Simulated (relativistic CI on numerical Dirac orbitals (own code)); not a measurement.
# Mt III (Mt²⁺): levels and lines, part 2 of 2

Aim: the low levels of Mt²⁺, their labels and the strongest lines; further runs change one setting each.

Calculated with an in-house relativistic CI code, version 4; Dirac-Coulomb-Breit CI, KLI orbitals optimised for each configuration. Earlier steps stand in the parts before.

### Step 3. Slater integrals scaled by 0.75

Settings, as recorded:

```ini
atom Mt  Z=109  charge=2  electrons=107
nucleus A=277  rms_radius_fm=6.0196
hamiltonian dirac-coulomb  breit=on  qed=on  c_scale=1
orbitals kli  potential=per-configuration
slater_scale 0.75
correlation p86
mixing on
configurations
  [Rn] 5f14 6d5 7s2
  [Rn] 5f14 6d6 7s
  [Rn] 5f14 6d7
  [Rn] 5f14 6d5 7s 7p
  [Rn] 5f14 6d6 7p
  [Rn] 5f14 6d4 7s2 7p
  [Rn] 5f14 6d6 7d
  [Rn] 5f14 6d4 6f 7s2
  [Rn] 5f14 6d6 6f
  [Rn] 5f14 6d6 8s
  [Rn] 5f14 6d5 7s 8s
  [Rn] 5f14 6d4 7s2 8s
  [Rn] 5f14 6d3 7s2 8s2
  [Rn] 5f14 6d3 7s 7p 8s2
  [Rn] 5f14 6d2 7s2 7p 8s2
  [Rn] 5f14 6d2 6f 7s2 8s2
end
```

From the record:

```text
status: converged
levels [i, E_cm, J2, conf, term, w_term, w_jj]:
  - [0, 0, 5, "6d5 7s2", "4P", 0.2111, 0.4348]
  - [1, 194.44572, 9, "6d6 7s", "6D", 0.6549, 0.6971]
  - [2, 8165.2023, 7, "6d6 7s", "6D", 0.6125, 0.5058]
  - [3, 8247.3405, 3, "6d6 7s", "6D", 0.2713, 0.5172]
  - [4, 8335.9412, 5, "6d6 7s", "6D", 0.3433, 0.3882]
  - [5, 11972.485, 1, "6d6 7s", "6D", 0.4836, 0.4581]
  - [6, 13351.562, 3, "6d6 7s", "2D", 0.1827, 0.3931]
  - [7, 14323.942, 5, "6d5 7s2", "6S", 0.4252, 0.5821]
  - [8, 14885.778, 7, "6d6 7s", "6D", 0.2221, 0.459]
  - [9, 15615.947, 9, "6d7", "4F", 0.5536, 0.6584]
  - [10, 18030.239, 9, "6d6 7s", "4G", 0.2542, 0.6149]
  - [11, 18930.714, 5, "6d6 7s", "4F", 0.1847, 0.442]
  - "... 188 more rows left out ..."
n_levels_all: 2492
total_energy [Ha]: -43809.995478
configurations [conf, odd, states, E_av_cm, breit_Ha, qed_Ha, corr_Ha]:
  - ["6d5 7s2", 0, 252, 48544.5, 71.48, 51.39, -8.082]
  - ["6d6 7s", 0, 420, 41895.8, 71.48, 51.39, -8.089]
  - ["6d7", 0, 120, 45217.9, 71.48, 51.39, -8.097]
  - ["6d5 7s 7p", 1, 3024, 124684, 71.48, 51.39, -8.072]
  - ["6d6 7p", 1, 1260, 122444, 71.48, 51.39, -8.078]
  - ["6d4 7s2 7p", 1, 1260, 137039, 71.49, 51.39, -8.067]
  - ["6d6 7d", 0, 2100, 185397, 71.48, 51.39, -8.068]
  - ["6d4 7s2 6f", 1, 2940, 232922, 71.48, 51.39, -8.052]
  - ["6d6 6f", 1, 2940, 203816, 71.48, 51.39, -8.067]
  - ["6d6 8s", 0, 420, 173419, 71.48, 51.39, -8.069]
  - ["6d5 7s 8s", 0, 1008, 181445, 71.48, 51.39, -8.06]
  - ["6d4 7s2 8s", 0, 420, 199920, 71.48, 51.4, -8.053]
  - ["6d3 7s2 8s2", 0, 120, 389061, 71.48, 51.4, -8.033]
  - ["6d3 7s 7p 8s2", 1, 1440, 484766, 71.48, 51.39, -8.028]
  - "... 2 more rows left out ..."
ionisation_energy [eV]: 27.4677
```

It took 3.1 s on 1 thread of Arm Neoverse V2, shared host.

How the levels moved (cm⁻¹, from the main run's lowest level): (levels that can't be paired are left out)

```tsv
level	main run	shift
6d6 7s 6D9/2	67.4	+127.0
6d6 7s 6D7/2	8168.6	-3.4
6d6 7s 6D3/2 + 4P	8678.9	-431.5
6d6 7s 6D5/2 + 4P	8851.1	-515.1
6d6 7s 6D1/2	12042.8	-70.3
6d6 7s 2D3/2 + 6d7 2D	13802.7	-451.2
6d5 7s2 6S5/2 + 2F	14499.8	-175.9
6d7 4F9/2	16239.1	-623.1
6d6 7s [6d3/2^3 6d5/2^3 7s] J=9/2	19364.3	-1334.1
6d6 7s 6D3/2 + 6d5 7s2 4P (ii)	19734.0	-305.3
```

### Step 4. Correlation estimate lda-sx

The settings differ from step 3 so:

```diff
@@ -4,4 +4,4 @@
 orbitals kli  potential=per-configuration
-slater_scale 0.75
-correlation p86
+slater_scale 0.85
+correlation lda-sx
 mixing on
```

From the record:

```text
status: converged
levels [i, E_cm, J2, conf, term, w_term, w_jj]:
  - [0, 0, 9, "6d6 7s", "6D", 0.6966, 0.6514]
  - [1, 44.203994, 5, "6d5 7s2", "4P", 0.2117, 0.3982]
  - [2, 8102.6286, 7, "6d6 7s", "6D", 0.7155, 0.5894]
  - [3, 8604.2754, 3, "6d6 7s", "6D", 0.3349, 0.4228]
  - [4, 8845.3641, 5, "6d6 7s", "6D", 0.3975, 0.3433]
  - [5, 11992.027, 1, "6d6 7s", "6D", 0.5168, 0.4692]
  - [6, 13767.519, 3, "6d6 7s", "2D", 0.2067, 0.3272]
  - [7, 14601.819, 5, "6d5 7s2", "6S", 0.4172, 0.5008]
  - [8, 16086.805, 7, "6d6 7s", "4D", 0.1996, 0.5218]
  - [9, 16088.15, 9, "6d7", "4F", 0.5453, 0.6076]
  - [10, 19291.077, 9, "6d6 7s", "4G", 0.2682, 0.5679]
  - [11, 19677.59, 5, "6d5 7s2", "4G", 0.1691, 0.4142]
  - [12, 19681.392, 3, "6d6 7s", "6D", 0.4162, 0.285]
  - [13, 20693.42, 1, "6d5 7s2", "4P", 0.2657, 0.2419]
  - [14, 20703.46, 7, "6d5 7s2", "4G", 0.2435, 0.5062]
  - [15, 20992.482, 7, "6d7", "4F", 0.1962, 0.3141]
  - "... 184 more rows left out ..."
n_levels_all: 2492
total_energy [Ha]: -43813.765117
configurations [conf, odd, states, E_av_cm, breit_Ha, qed_Ha, corr_Ha]:
  - ["6d5 7s2", 0, 252, 51500, 71.48, 51.39, -11.84]
  - ["6d6 7s", 0, 420, 44633.4, 71.48, 51.39, -11.85]
  - ["6d7", 0, 120, 47804.5, 71.48, 51.39, -11.85]
  - ["6d5 7s 7p", 1, 3024, 127648, 71.48, 51.39, -11.83]
  - ["6d6 7p", 1, 1260, 125246, 71.48, 51.39, -11.83]
  - ["6d4 7s2 7p", 1, 1260, 140281, 71.49, 51.39, -11.82]
  - ["6d6 7d", 0, 2100, 190182, 71.48, 51.39, -11.82]
  - ["6d4 7s2 6f", 1, 2940, 237311, 71.48, 51.39, -11.8]
  - ["6d6 6f", 1, 2940, 208348, 71.48, 51.39, -11.82]
  - ["6d6 8s", 0, 420, 178672, 71.48, 51.39, -11.81]
  - ["6d5 7s 8s", 0, 1008, 186494, 71.48, 51.39, -11.81]
  - ["6d4 7s2 8s", 0, 420, 204942, 71.48, 51.4, -11.8]
  - ["6d3 7s2 8s2", 0, 120, 393777, 71.48, 51.4, -11.78]
  - ["6d3 7s 7p 8s2", 1, 1440, 489693, 71.48, 51.39, -11.77]
  - "... 2 more rows left out ..."
```

Wall time 3.1 s (1 thread of Arm Neoverse V2, shared host).

How the levels moved (cm⁻¹, from the main run's lowest level):

```tsv
level	main run	shift
6d6 7s 6D9/2	67.4	-111.6
6d6 7s 6D7/2	8168.6	-110.2
6d6 7s 6D3/2 + 4P	8678.9	-118.8
6d6 7s 6D5/2 + 4P	8851.1	-49.9
6d6 7s 6D1/2	12042.8	-95.0
6d6 7s 2D3/2 + 6d7 2D	13802.7	-79.4
6d5 7s2 6S5/2 + 2F	14499.8	+57.8
6d6 7s [6d5/2^2 7s] J=7/2	16128.7	-86.1
6d7 4F9/2	16239.1	-195.1
6d6 7s [6d3/2^3 6d5/2^3 7s] J=9/2	19364.3	-117.5
6d5 7s2 [6d3/2^3 6d5/2^3 7s] J=5/2	19668.1	-34.7
6d6 7s 6D3/2 + 6d5 7s2 4P (ii)	19734.0	-96.9
```

### Step 5. Without QED terms

The settings differ from step 4 so:

```diff
@@ -2,6 +2,6 @@
 nucleus A=277  rms_radius_fm=6.0196
-hamiltonian dirac-coulomb  breit=on  qed=on  c_scale=1
+hamiltonian dirac-coulomb  breit=on  qed=off  c_scale=1
 orbitals kli  potential=per-configuration
 slater_scale 0.85
-correlation lda-sx
+correlation p86
 mixing on
```

From the record:

```text
status: converged
levels [i, E_cm, J2, conf, term, w_term, w_jj]:
  - [0, 0, 5, "6d5 7s2", "4P", 0.2206, 0.4181]
  - [1, 315.91782, 9, "6d6 7s", "6D", 0.6985, 0.6511]
  - [2, 8398.2471, 7, "6d6 7s", "6D", 0.7178, 0.5907]
  - [3, 8950.7554, 3, "6d6 7s", "6D", 0.3427, 0.4138]
  - [4, 8962.601, 5, "6d6 7s", "6D", 0.4024, 0.3635]
  - [5, 12231.141, 1, "6d6 7s", "6D", 0.5104, 0.4677]
  - [6, 13987.797, 3, "6d6 7s", "2D", 0.2087, 0.305]
  - [7, 14353.516, 5, "6d5 7s2", "6S", 0.4056, 0.5004]
  - [8, 16329.444, 7, "6d6 7s", "4D", 0.2041, 0.5124]
  - [9, 16752.476, 9, "6d7", "4F", 0.5146, 0.5581]
  - [10, 19641.697, 9, "6d6 7s", "4G", 0.2695, 0.5496]
  - [11, 19729.593, 5, "6d5 7s2", "4G", 0.1709, 0.4082]
  - "... 188 more rows left out ..."
n_levels_all: 2492
total_energy [Ha]: -43861.400645
configurations [conf, odd, states, E_av_cm, breit_Ha, qed_Ha, corr_Ha]:
  - ["6d5 7s2", 0, 252, 51016.1, 71.48, 51.39, -8.082]
  - ["6d6 7s", 0, 420, 44900.1, 71.48, 51.39, -8.089]
  - ["6d7", 0, 120, 48727.7, 71.48, 51.39, -8.097]
  - ["6d5 7s 7p", 1, 3024, 127541, 71.48, 51.39, -8.072]
  - ["6d6 7p", 1, 1260, 125841, 71.48, 51.39, -8.078]
  - ["6d4 7s2 7p", 1, 1260, 139325, 71.49, 51.39, -8.067]
  - ["6d6 7d", 0, 2100, 188854, 71.48, 51.39, -8.068]
  - ["6d4 7s2 6f", 1, 2940, 235230, 71.48, 51.39, -8.052]
  - ["6d6 6f", 1, 2940, 207268, 71.48, 51.39, -8.067]
  - ["6d6 8s", 0, 420, 176784, 71.48, 51.39, -8.069]
  - ["6d5 7s 8s", 0, 1008, 184243, 71.48, 51.39, -8.06]
  - ["6d4 7s2 8s", 0, 420, 202118, 71.48, 51.4, -8.053]
  - ["6d3 7s2 8s2", 0, 120, 390930, 71.48, 51.4, -8.033]
  - ["6d3 7s 7p 8s2", 1, 1440, 487095, 71.48, 51.39, -8.028]
  - "... 2 more rows left out ..."
ionisation_energy [eV]: 27.2644
```

Run time: 2.9 s. Hardware: 1 thread of Arm Neoverse V2, shared host.

How the levels moved (cm⁻¹, from the main run's lowest level):

```tsv
level	main run	shift
6d6 7s 6D9/2	67.4	+248.5
6d6 7s 6D7/2	8168.6	+229.6
6d6 7s 6D3/2 + 4P	8678.9	+271.9
6d6 7s 6D5/2 + 4P	8851.1	+111.5
6d6 7s 6D1/2	12042.8	+188.3
6d6 7s 2D3/2 + 6d7 2D	13802.7	+185.1
6d5 7s2 6S5/2 + 2F	14499.8	-146.3
6d6 7s [6d5/2^2 7s] J=7/2	16128.7	+200.8
6d7 4F9/2	16239.1	+513.4
6d6 7s [6d3/2^3 6d5/2^3 7s] J=9/2	19364.3	+277.4
6d5 7s2 [6d3/2^3 6d5/2^3 7s] J=5/2	19668.1	+61.5
6d6 7s 6D3/2 + 6d5 7s2 4P (ii)	19734.0	+209.7
```

### Step 6. The first configuration alone

Settings, as recorded:

```ini
atom Mt  Z=109  charge=2  electrons=107
nucleus A=277  rms_radius_fm=6.0196
hamiltonian dirac-coulomb  breit=on  qed=on  c_scale=1
orbitals kli  potential=per-configuration
slater_scale 0.85
correlation p86
mixing on
configurations
  [Rn] 5f14 6d5 7s2
end
```

From the record:

```text
status: converged
levels [i, E_cm, J2, conf, term, w_term, w_jj]:
  - [0, 0, 5, "6d5", "6S", 0.5275, 0.5495]
  - [1, 12272.515, 5, "6d5", "2F", 0.2643, 0.4611]
  - [2, 20161.679, 7, "6d5", "4G", 0.4779, 0.9474]
  - [3, 20827.437, 3, "6d5", "4D", 0.4288, 0.9352]
  - [4, 21663.641, 11, "6d5", "4G", 0.5268, 0.9125]
  - [5, 23687.795, 9, "6d5", "4G", 0.588, 0.7859]
  - [6, 24029.952, 5, "6d5", "4D", 0.3584, 0.6087]
  - [7, 25540.629, 1, "6d5", "4P", 0.5856, 0.6942]
  - [8, 29608.356, 7, "6d5", "4F", 0.2549, 0.7482]
  - [9, 31517.625, 5, "6d5", "2D", 0.3774, 0.519]
  - [10, 34806.587, 7, "6d5", "4D", 0.4076, 0.7992]
  - [11, 35335.716, 11, "6d5", "2I", 0.5907, 0.928]
  - "... 25 more rows left out ..."
n_levels_all: 37
total_energy [Ha]: -43809.975041
configurations [conf, odd, states, E_av_cm, breit_Ha, qed_Ha, corr_Ha]:
  - ["6d5", 0, 252, 44059.1, 71.48, 51.39, -8.082]
```

Wall time 0.17 s (1 thread of Arm Neoverse V2, shared host).

### Step 7. What each setting moved

The summary covers parts 1 to 2.

| run | time | mean size of shift, levels followed (cm⁻¹) | lowest level | ionisation energy (eV) |
| --- | --- | --- | --- | --- |
| main run | 3.1 s | 0 | 6d5 7s2 4P5/2 + 6d6 7s 4P | 27.215 |
| Slater integrals scaled by 0.75 | 3.1 s | 404 | 6d5 7s2 [6d5/2] J=5/2 | 27.468 |
| correlation estimate lda-sx | 3.1 s | 96.1 | 6d6 7s 6D9/2 | - |
| without QED terms | 2.9 s | 220 | 6d5 7s2 4P5/2 + 6d6 7s 4P | 27.264 |
| the first configuration alone | 0.17 s | - | 6d5 6S5/2 | - |

### Step 8. Outcome

| quantity | value |
| --- | --- |
| lowest level | 6d5 7s2 4P5/2 + 6d6 7s 4P |
| first excitation | 6d6 7s 6D9/2, 67.4 cm⁻¹ |
| lowest level of the other parity | 6d5 7s 7p 8P°5/2, 38265 cm⁻¹ |
| levels in the model | 2492 |
| fastest E1 line (by rate) to the lowest level among the lowest 200 of 2492 levels | 113.8 nm, from 6d5 7s 7p 6P°7/2 + 4D° |
| ionisation energy | 27.215 eV |

In words: Of the changes tried, the run «Slater integrals scaled by 0.75» moves the low levels most, by 404 cm⁻¹ on average. Near neutrality, missing correlation can shift configurations against each other by thousands of cm⁻¹. The first configuration was taken from a lighter ion with as many electrons. Lifetimes count radiative decay inside the model alone.
